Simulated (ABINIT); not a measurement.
# Ti2O (P-3m1) in ABINIT: notebook, part 2 of 2

ABINIT 10.8.3 (patched build).

### Step 3. Single point, r2SCAN (cell squeezed)

File run.abi:

```
# Pseudopotentials
pp_dirpath "./"
pseudos "Ti_ONCV_PBE-1.2.upf, O_ONCV_PBE-1.2.upf"

# Structure
acell 5.3656426634 5.3656426633 8.6621476578
rprim
     1.0000000000     0.0000000000     0.0000000000
    -0.5000000000     0.8660254038     0.0000000000
     0.0000000000     0.0000000000     1.0000000000
ntypat 2
znucl 22 8
natom 3
typat 1 1 2
xred
     0.3333333333     0.6666666667     0.7212600000
     0.6666666667     0.3333333333     0.2787400000
     0.0000000000     0.0000000000     0.0000000000
chkprim 0
chksymtnons 0
tolsym 1.0e-6

# Plane-wave basis
ecut 50.0

# k points
kptopt 1
ngkpt 8 8 4
nshiftk 1
shiftk 0.0 0.0 0.0

# Exchange and correlation
ixc -497498
usekden 1

# Bands and occupations
nband 19
occopt 3
tsmear 0.05 eV

# SCF cycle
nstep 100
tolvrs 1.0e-9

# Output
iomode 3
prtwf 0
prtden 0
prteig 0
prtebands 0
enunit 2
```

Potentials or basis: SG15 NC PBE v1.2.

Started as:

```
> abinit run.abi > log 2>&1
```

run.abo:

```text
.Version 10.8.3 of ABINIT
 Symmetries : space group P-3 m 1 (#164); Bravais hP (primitive hexag.)
================================================================================
 Values of the parameters that define the memory need of the present run
     intxc =       0    ionmov =       0      iscf =       7    lmnmax =       6
     lnmax =       6     mgfft =      60  mpssoang =       3    mqgrid =    3001
     natom =       3  nloc_mem =       1    nspden =       1   nspinor =       1
    nsppol =       1      nsym =      12    n1xccc =       0    ntypat =       2
    occopt =       3   xclevel =       2
       mpw =        3676          nfft =       77760          nkpt =          35
================================================================================
================================================================================

--------------------------------------------------------------------------------
------------- Echo of variables that govern the present computation ------------
--------------------------------------------------------------------------------
 -outvars: echo values of preprocessed input variables --------
            acell      5.3656426634E+00  5.3656426633E+00  8.6621476578E+00 Bohr
              amu      4.78800000E+01  1.59994000E+01
          chkprim           0
      chksymtnons           0
             ecut      5.00000000E+01 Hartree
           enunit           2
              ixc     -497498
         kptrlatt        8    0    0      0    8    0      0    0    4
          kptrlen      3.46485906E+01
            natom           3
            nband          19
            ngfft          36      36      60
             nkpt          35
            nstep         100
             nsym          12
           ntypat           2
           occopt           3
           prtden           0
        prtebands           0
           prteig           0
          prtkden           1
            prtwf           0
            rprim      1.0000000000E+00  0.0000000000E+00  0.0000000000E+00
                      -5.0000000000E-01  8.6602540380E-01  0.0000000000E+00
                       0.0000000000E+00  0.0000000000E+00  1.0000000000E+00
          spgroup         164
           tolsym      1.00000000E-06
           tolvrs      1.00000000E-09
           tsmear      1.83746611E-03 Hartree
            typat      1  1  2
          usekden           1
           xangst      1.7638954270E-11  1.6393143925E+00  3.3061196191E+00
                       1.4196879087E+00  8.1965719625E-01  1.2776915157E+00
                       0.0000000000E+00  0.0000000000E+00  0.0000000000E+00
            xcart      3.3332792718E-11  3.0978552361E+00  6.2476606197E+00
                       2.6828213317E+00  1.5489276180E+00  2.4144870381E+00
                       0.0000000000E+00  0.0000000000E+00  0.0000000000E+00
             xred      3.3333333333E-01  6.6666666667E-01  7.2126000000E-01
                       6.6666666667E-01  3.3333333333E-01  2.7874000000E-01
                       0.0000000000E+00  0.0000000000E+00  0.0000000000E+00
            znucl       22.00000    8.00000

================================================================================

 chkinp: Checking input parameters for consistency.

================================================================================
== DATASET  1 ==================================================================

--- !DatasetInfo
iteration_state: {dtset: 1, }
dimensions: {natom: 3, nkpt: 35, mband: 19, nsppol: 1, nspinor: 1, nspden: 1, mpw: 3676, }
cutoff_energies: {ecut:  50.0, pawecutdg:  -1.0, }
electrons: {nelect:   3.00000000E+01, charge:   0.00000000E+00, occopt:   3.00000000E+00, tsmear:   1.83746611E-03, }
[... 92 lines left out ...]
...

 Integrated electronic density in atomic spheres:
 ------------------------------------------------
 Atom  Sphere_radius  Integrated_density
    1        2.00000          9.59469946
    2        2.00000          9.59469946
    3        2.00000          6.47133446
================================================================================

 ----iterations are completed or convergence reached----

 Mean square residual over all n,k,spin=   76.351E-07; max=  95.574E-05
 reduced coordinates (array xred) for    3 atoms
       0.333333333333      0.666666666667      0.721260000000
       0.666666666667      0.333333333333      0.278740000000
       0.000000000000      0.000000000000      0.000000000000
 rms dE/dt=  8.4826E-02; max dE/dt=  1.7994E-01; dE/dt below (all hartree)
    1       0.000000000000      0.000000000000     -0.179943137808
    2       0.000000000000     -0.000000000000      0.179943137808
    3       0.000000000000      0.000000000000      0.000000000000

 cartesian coordinates (angstrom) at end:
    1      0.00000000001764     1.63931439250178     3.30611961913983
    2      1.41968790870577     0.81965719625089     1.27769151573502
    3      0.00000000000000     0.00000000000000     0.00000000000000

 cartesian forces (hartree/bohr) at end:
    1      0.00000000000000    -0.00000000000000     0.02077350155144
    2     -0.00000000000000     0.00000000000000    -0.02077350155144
    3      0.00000000000000     0.00000000000000    -0.00000000000000
 frms,max,avg= 9.7927225E-03 2.0773502E-02   0.000E+00  0.000E+00  0.000E+00 h/b

 cartesian forces (eV/Angstrom) at end:
    1      0.00000000000000    -0.00000000000000     1.06821639922220
    2     -0.00000000000000     0.00000000000000    -1.06821639922220
    3      0.00000000000000     0.00000000000000    -0.00000000000000
 frms,max,avg= 5.0356204E-01 1.0682164E+00   0.000E+00  0.000E+00  0.000E+00 e/A
 length scales=  5.365642663400  5.365642663300  8.662147657800 bohr
              =  2.839375817394  2.839375817341  4.583811134875 angstroms
 Fermi (or HOMO) energy (hartree) =   0.44433   Average Vxc (hartree)=  -0.51250
 Eigenvalues (hartree) for nkpt=  35  k points:
 kpt#   1, nband= 19, wtk=  0.00391, kpt=  0.0000  0.0000  0.0000 (reduced coord)
  -1.76086   -1.75160   -0.86906   -0.83048   -0.83048   -0.82523   -0.82468   -0.82468
  -0.41049    0.12548    0.19608    0.19608    0.28916    0.41788    0.45918    0.46207
   0.46208    0.48259    0.48327
      occupation numbers for kpt#   1
   2.00000    2.00000    2.00000    2.00000    2.00000    2.00000    2.00000    2.00000
   2.00000    2.00000    2.00000    2.00000    2.00000    2.00000    0.00062    0.00013
   0.00013    0.00000    0.00000
 prteigrs : prtvol=0 or 1, do not print more k-points.

 Fermi (or HOMO) energy (eV) =  12.09080   Average Vxc (eV)= -13.94572
 Eigenvalues (   eV  ) for nkpt=  35  k points:
 kpt#   1, nband= 19, wtk=  0.00391, kpt=  0.0000  0.0000  0.0000 (reduced coord)
 -47.91552  -47.66350  -23.64842  -22.59861  -22.59861  -22.45575  -22.44068  -22.44068
 -11.17013    3.41451    5.33569    5.33569    7.86852   11.37121   12.49486   12.57366
  12.57371   13.13190   13.15056
 prteigrs : prtvol=0 or 1, do not print more k-points.

--- !EnergyTerms
iteration_state     : {dtset: 1, }
comment             : Components of total free energy in Hartree
kinetic             :  5.54220942414513E+01
hartree             :  2.24197761693538E+01
xc                  : -1.81063085402850E+01
Ewald energy        : -1.07625259001813E+02
psp_core            :  6.68845216005549E+00
local_psp           : -7.86244945376618E+01
non_local_psp       : -1.16771600700030E+01
internal            : -1.31502899578902E+02
'-kT*entropy'       : -2.86608520879731E-04
total_energy        : -1.31503186187423E+02
total_energy_eV     : -3.57838399192312E+03
band_energy         : -1.47323883542842E+01
...

 Cartesian components of stress tensor (hartree/bohr^3)
  sigma(1 1)= -9.75718459E-04  sigma(3 2)=  0.00000000E+00
  sigma(2 2)= -9.75718459E-04  sigma(3 1)=  0.00000000E+00
  sigma(3 3)= -1.30259927E-03  sigma(2 1)= -3.22736609E-13

-Cartesian components of stress tensor (GPa)         [Pressure=  3.1912E+01 GPa]
- sigma(1 1)= -2.87066282E+01  sigma(3 2)=  0.00000000E+00
- sigma(2 2)= -2.87066282E+01  sigma(3 1)=  0.00000000E+00
- sigma(3 3)= -3.83237935E+01  sigma(2 1)= -9.49523886E-09

== END DATASET(S) ==============================================================
================================================================================

 -outvars: echo values of variables after computation  --------
            acell      5.3656426634E+00  5.3656426633E+00  8.6621476578E+00 Bohr
           etotal     -1.3150318619E+02
            fcart      4.1819240677E-30 -1.2072174931E-29  2.0773501551E-02
                      -8.3638481355E-30  9.6577399451E-30 -2.0773501551E-02
                       4.1819240677E-30  2.4144349862E-30 -0.0000000000E+00
            rprim      1.0000000000E+00  0.0000000000E+00  0.0000000000E+00
                      -5.0000000000E-01  8.6602540380E-01  0.0000000000E+00
                       0.0000000000E+00  0.0000000000E+00  1.0000000000E+00
           strten     -9.7571845950E-04 -9.7571845946E-04 -1.3025992660E-03
                       0.0000000000E+00  0.0000000000E+00 -3.2273660903E-13
           xangst      1.7638954270E-11  1.6393143925E+00  3.3061196191E+00
                       1.4196879087E+00  8.1965719625E-01  1.2776915157E+00
                       0.0000000000E+00  0.0000000000E+00  0.0000000000E+00
             xred      3.3333333333E-01  6.6666666667E-01  7.2126000000E-01
                       6.6666666667E-01  3.3333333333E-01  2.7874000000E-01
                       0.0000000000E+00  0.0000000000E+00  0.0000000000E+00
 Calculation completed.
```

Results:

* Free energy: -3578.3840 eV
* Pressure: 31.9 GPa
* Largest force: 1.068 eV/Å
* Band gap on the k mesh: none (metal or under the smearing width)
* Valence electrons inside the program's atomic spheres: Ti 9.59; O 6.47

Forces in eV/Å, atoms in the order of the input:
```
Ti   0.000  0.000  1.068
Ti   0.000  0.000 -1.068
O    0.000  0.000  0.000
```

Stress tensor (GPa, compression positive):
```
28.71  0.00  0.00
 0.00 28.71  0.00
 0.00  0.00 38.32
```

Levels at points of the mesh, in eV from the Fermi level:
```csv
k point,band 11,band 12,band 13,band 14,band 15,band 16,band 17,band 18,band 19
"(0.00, 0.00, 0.00)",-6.76,-6.76,-4.22,-0.72,0.40,0.48,0.48,1.04,1.06
"(0.50, 0.00, 0.00)",-7.96,-7.33,-3.41,-1.81,-0.71,1.41,1.92,3.60,3.66
"(0.00, 0.00, 0.50)",-6.86,-6.86,-2.47,-2.00,0.06,0.06,1.58,2.25,2.25
"(0.50, 0.00, 0.50)",-7.98,-7.20,-1.96,-1.83,-0.93,-0.53,0.91,3.48,3.66
```

Caveat: the potentials were made for another functional, which shifts forces and pressure; semilocal functionals often make such compounds metallic where correlation or magnetic order opens a gap, which also shifts bond lengths.

### Step 4. Single point, PBEsol (atoms moved at random)

File run.abi:

```
# Pseudopotentials
pp_dirpath "./"
pseudos "Ti.upf, O.upf"

# Structure
acell 3*1.0
rprim
     5.5168664482     0.0000000000     0.0000000000
    -2.7584332241     4.7777464934     0.0000000000
     0.0000000000     0.0000000000     8.9062792254
ntypat 2
znucl 22 8
natom 3
typat 1 1 2
xred
     0.3393640000     0.6603280000     0.7122520000
     0.6918230000     0.3458630000     0.3022160000
    -0.0136760000    -0.0009280000     0.0125700000
chkprim 0
chksymtnons 0
tolsym 1.0e-6

# Plane-wave basis
ecut 38.0

# k points
kptopt 1
ngkpt 8 8 4
nshiftk 1
shiftk 0.0 0.0 0.0

# Exchange and correlation
ixc -116133

# Bands and occupations
nband 19
occopt 3
tsmear 0.05 eV

# SCF cycle
nstep 100
tolvrs 1.0e-10

# Output
iomode 3
prtwf 0
prteig 0
prtebands 0
enunit 2
prtden 1
prtvha 1
prtvclmb 1
prtpot 1
prtelf 1
```

Potentials or basis: PseudoDojo NC SR PBEsol v0.4.1 standard.

Started as:

```
> abinit run.abi > log 2>&1
```

run.abo:

```text
.Version 10.8.3 of ABINIT
 Symmetries : space group P1 (#  1); Bravais aP (primitive triclinic)
================================================================================
 Values of the parameters that define the memory need of the present run
     intxc =       0    ionmov =       0      iscf =       7    lmnmax =       6
     lnmax =       6     mgfft =      50  mpssoang =       3    mqgrid =    3001
     natom =       3  nloc_mem =       1    nspden =       1   nspinor =       1
    nsppol =       1      nsym =       1    n1xccc =    2501    ntypat =       2
    occopt =       3   xclevel =       2
       mpw =        2659          nfft =       51200          nkpt =         132
================================================================================
================================================================================

--------------------------------------------------------------------------------
------------- Echo of variables that govern the present computation ------------
--------------------------------------------------------------------------------
[... 262 lines left out ...]
================================================================================

 -outvars: echo values of variables after computation  --------
            acell      1.0000000000E+00  1.0000000000E+00  1.0000000000E+00 Bohr
           etotal     -1.3519900497E+02
            fcart     -1.6241635811E-03  2.5330707851E-03  6.7304705017E-02
                      -6.0142067644E-03 -3.3943037184E-03 -6.1884500919E-02
                       7.6383703455E-03  8.6123293335E-04 -5.4202040984E-03
            rprim      5.5168664482E+00  0.0000000000E+00  0.0000000000E+00
                      -2.7584332241E+00  4.7777464934E+00  0.0000000000E+00
                       0.0000000000E+00  0.0000000000E+00  8.9062792254E+00
           strten     -8.9158181511E-05 -3.4280421890E-05 -4.8905959584E-04
                      -1.6326959676E-05 -3.4892632809E-06 -9.8712850723E-06
           xangst      2.6858479982E-02  1.6694904850E+00  3.3568436737E+00
                       1.5148518441E+00  8.7443662486E-01  1.4243440070E+00
                      -3.8571112774E-02 -2.3462387936E-03  5.9242409960E-02
             xred      3.3936400000E-01  6.6032800000E-01  7.1225200000E-01
                       6.9182300000E-01  3.4586300000E-01  3.0221600000E-01
                      -1.3676000000E-02 -9.2800000000E-04  1.2570000000E-02
 Calculation completed.
```

Hardware: 1 thread of AMD EPYC 9R45 (Zen 5), shared host.

Results:

```
Free energy                                           : -3678.9523 eV
Pressure                                              : 6.0 GPa
Largest force                                         : 3.464 eV/Å
Band gap on the k mesh                                : none (metal or under the smearing width)
Valence electrons inside the program's atomic spheres : Ti 9.57, 9.58; O 6.24
```

Forces on the atoms (eV/Å):
```
Ti  -0.084  0.130  3.461
Ti  -0.309 -0.175 -3.182
O    0.393  0.044 -0.279
```

Levels at points of the mesh, in eV from the Fermi level:
| k point | band 13 | band 14 | band 15 | band 16 | band 17 | band 18 |
| --- | --- | --- | --- | --- | --- | --- |
| (0.00, 0.00, 0.00) | -3.87 | -1.02 | 0.09 | 0.15 | 0.48 | 0.54 |
| (0.50, 0.00, 0.00) | -3.07 | -1.48 | -0.53 | 1.21 | 1.39 | 2.74 |
| (0.00, 0.50, 0.00) | -3.09 | -1.57 | -0.54 | 1.15 | 1.38 | 2.87 |
| (0.50, 0.50, 0.00) | -3.09 | -1.53 | -0.54 | 1.11 | 1.46 | 2.77 |
| (0.00, 0.00, 0.50) | -2.49 | -1.50 | -0.10 | -0.07 | 1.38 | 1.48 |
| (0.50, 0.00, 0.50) | -1.79 | -1.56 | -0.96 | -0.22 | 0.42 | 2.97 |
| (0.00, 0.50, 0.50) | -1.85 | -1.70 | -1.11 | -0.03 | 0.38 | 2.99 |
| (0.50, 0.50, 0.50) | -1.78 | -1.67 | -1.04 | -0.16 | 0.44 | 3.01 |

Caveat: semilocal functionals often make such compounds metallic where correlation or magnetic order opens a gap, which also shifts bond lengths.

### Step 5. Overview

```csv
level,potentials or basis,cell,cutoff (eV),fine-grid cutoff,gap on the mesh (eV),pressure (GPa),largest force (eV/Å)
PBEsol,JTH PAW PBE v2.0,cell stretched,626,1224.51 eV,none,-2.9,1.31
r2SCAN,SG15 NC PBE v1.2,cell squeezed,1361,-,none,31.9,1.07
PBEsol,PseudoDojo NC SR PBEsol v0.4.1 standard,atoms moved at random,1034,-,none,6.0,3.46
```

Alike in all rows: task single point; no spin polarisation; k mesh 8 × 8 × 4; smearing fermi-dirac 0.05 eV.

Caveats: semilocal functionals often make such compounds metallic where correlation or magnetic order opens a gap, which also shifts bond lengths; the PAW data sets were made with another functional, which shifts forces and pressure a little (some runs); the potentials were made for another functional, which shifts forces and pressure (some runs).

Absolute energies hang on the potentials; compare differences alone.
